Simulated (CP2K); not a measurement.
**CH2NOSi (SMILES O=C=N[SiH2]) at AM1**

What is the vertical doublet–quartet gap of CH2NOSi at AM1? 

The calculation is run with CP2K 2026.2.

4 further runs of the same task are left out: 2 that didn't finish, 2 set aside as unsound or not needed.

## Step 1: Starting point

The species is CH2NOSi (6 atoms), meant as a doublet with charge 0. SMILES: `O=C=N[SiH2]`. The coordinates come from a PBE0-D4/def2-TZVP relaxation.

Bond lengths: O1–C2 1.164 Å, C2–N3 1.195 Å, N3–Si4 1.706 Å, Si4–H5 1.486 Å, Si4–H6 1.486 Å. Angles: O1–C2–N3 178.3°, C2–N3–Si4 162.2°, N3–Si4–H5 108.6°, N3–Si4–H6 108.6°, H5–Si4–H6 111.4°.

## Step 2: The energy at AM1

The input, run.inp:

```
&GLOBAL
  PROJECT_NAME run
  RUN_TYPE ENERGY
  PRINT_LEVEL MEDIUM
&END GLOBAL

&FORCE_EVAL
  METHOD QS
  &DFT
    MULTIPLICITY 2
    LSD T
    &QS
      METHOD AM1
      EPS_DEFAULT 1.0E-10
      &SE
        &COULOMB
          CUTOFF [angstrom] 50
          RC_RANGE [angstrom] 0
        &END COULOMB
        &EXCHANGE
          CUTOFF [angstrom] 50
          RC_RANGE [angstrom] 0
        &END EXCHANGE
      &END SE
    &END QS
    &POISSON
      PERIODIC NONE
      POISSON_SOLVER ANALYTIC
    &END POISSON
    &SCF
      SCF_GUESS ATOMIC
      EPS_SCF 1.0E-06
      MAX_SCF 100
      ADDED_MOS 2
      &DIAGONALIZATION
        ALGORITHM STANDARD
      &END DIAGONALIZATION
      &MIXING
        METHOD DIRECT_P_MIXING
        ALPHA 0.4
      &END MIXING
    &END SCF
    &PRINT
      &MOMENTS
        PERIODIC F
        REFERENCE COM
        MAX_MOMENT 1
      &END MOMENTS
      &MO ON
        ENERGIES T
        OCCUPATION_NUMBERS T
        NDIGITS 6
        &EACH
          QS_SCF 0
        &END EACH
        ADD_LAST NUMERIC
      &END MO
      &HIRSHFELD OFF
      &END HIRSHFELD
    &END PRINT
  &END DFT
  &SUBSYS
    &CELL
      ABC 12.6 13.6 13.4
      PERIODIC NONE
    &END CELL
    &COORD
      UNIT bohr
      O      2.0592346    -3.8280182     3.0432150
      C      1.2254874    -2.2257194     1.7865471
      N      0.4087478    -0.5383830     0.5276115
      Si    -1.2912499     1.1179620    -1.6540773
      H      0.4937854     2.2945055    -3.4753953
      H     -2.8166368     3.0588997    -0.3152063
    &END COORD
    &TOPOLOGY
      &CENTER_COORDINATES
      &END CENTER_COORDINATES
    &END TOPOLOGY
  &END SUBSYS
&END FORCE_EVAL
```

Launch:

```sh
$ OMP_NUM_THREADS=1 cp2k.psmp -i run.inp > run.out 2>&1
```

The log of the run:

```text
CP2K| version string:                                       CP2K version 2026.2
[...]
 GLOBAL| Method name                                                        CP2K
[...]
 GLOBAL| Run type                                                         ENERGY
[...]
                             - Atoms:                                          6
[...]
                             - Spherical basis functions:                     18
[...]
 Number of electrons:                                                         11
[...]
     1 P_Mix/Diag. 0.40E+00    0.0     0.29189460       -23.0585764900 -2.31E+01
[...]
    21 DIIS/Diag.  0.36E-06    0.0     0.00000097       -28.1507239709 -4.18E-11
  *** SCF run converged in    21 steps ***
  Core-core repulsion energy [eV]:                           1073.08932757238790
  Core Hamiltonian energy [eV]:                             -1232.18816990968844
  Two-electron integral energy [eV]:                        -1213.84262695089546
  Electronic energy [eV]:                                   -1839.10948338513640
  Total energy [eV]:                                         -766.02015581274827
  Atomic reference energy [eV]:                               765.22995770317198
  Heat of formation [kcal/mol]:                               -18.22240274631972
[...]
 SE_DIPOLE| Moment [Debye]          1.35363643      -0.75033245       1.59906559
 SE_DIPOLE| Derivative [a.u.]       0.00000000       0.00000000       0.00000000
 ENERGY| Total FORCE_EVAL ( QS ) energy [hartree]            -28.150723970923067
[...]
```

Wall time 1.1 s (1 thread of Intel Xeon 6975P-C (Granite Rapids), shared host); peak memory 0.24 GiB.

## Step 3: The quartet, same level

run.inp, as its differences from that of step 2:

```diff
@@ -1,7 +1 @@
-&GLOBAL
-  PROJECT_NAME run
-  RUN_TYPE ENERGY
-  PRINT_LEVEL MEDIUM
-&END GLOBAL
-
 &FORCE_EVAL
@@ -9,4 +3,5 @@
   &DFT
-    MULTIPLICITY 2
-    LSD T
+    MULTIPLICITY 4
+    UNRESTRICTED_KOHN_SHAM T
+    ! Quickstep
     &QS
@@ -61,3 +56,5 @@
   &END DFT
+  ! atoms, cell and kinds
   &SUBSYS
+    ! box in angstrom
     &CELL
@@ -81 +78,7 @@
 &END FORCE_EVAL
+
+&GLOBAL
+  PROJECT run
+  RUN_TYPE ENERGY
+  PRINT_LEVEL MEDIUM
+&END GLOBAL
```

Launch:

```sh
$ OMP_NUM_THREADS=1 cp2k.psmp run.inp > run.out
```

The log of the run:

```text
CP2K| version string:                                       CP2K version 2026.2
[...]
 GLOBAL| Method name                                                        CP2K
[...]
 GLOBAL| Run type                                                         ENERGY
[...]
                             - Atoms:                                          6
[...]
                             - Spherical basis functions:                     18
[...]
 Number of electrons:                                                         12
[...]
     1 P_Mix/Diag. 0.40E+00    0.0     0.37420871       -23.0585764900 -2.31E+01
[...]
    30 DIIS/Diag.  0.20E-06    0.0     0.00000048       -28.0215789130 -3.61E-12
  *** SCF run converged in    30 steps ***
  Core-core repulsion energy [eV]:                           1073.08932757238790
  Core Hamiltonian energy [eV]:                             -1214.93852733214931
  Two-electron integral energy [eV]:                        -1241.31348061916356
  Electronic energy [eV]:                                   -1835.59526764173097
  Total energy [eV]:                                         -762.50594006934307
  Atomic reference energy [eV]:                               765.22995770317198
  Heat of formation [kcal/mol]:                                62.81734391685341
[...]
 SE_DIPOLE| Moment [Debye]         -0.20759230       0.78987239      -0.40587553
 SE_DIPOLE| Derivative [a.u.]       0.00000000       0.00000000       0.00000000
 ENERGY| Total FORCE_EVAL ( QS ) energy [hartree]            -28.021578913033682
[...]
```

Run time: 1 s. Hardware: 1 thread of Intel Xeon 6975P-C (Granite Rapids), shared host; peak memory 0.24 GiB.

## Step 4: Results

At AM1:

```
                                        quantity           value
                           doublet: total energy    -28.15072 Eh
                          doublet: dipole moment          2.23 D
     doublet: HOMO energy (highest over α and β)        -8.82 eV
      doublet: LUMO energy (lowest over α and β)        -0.96 eV
                      doublet: heat of formation  -18.2 kcal/mol
                           quartet: total energy    -28.02158 Eh
                          quartet: dipole moment          0.91 D
     quartet: HOMO energy (highest over α and β)        -7.35 eV
      quartet: LUMO energy (lowest over α and β)        -3.05 eV
                      quartet: heat of formation   62.8 kcal/mol
vertical energy of the quartet above the doublet        3.514 eV
```

**Reading.** At this shape the quartet lies 3.51 eV (81 kcal/mol) above the doublet.
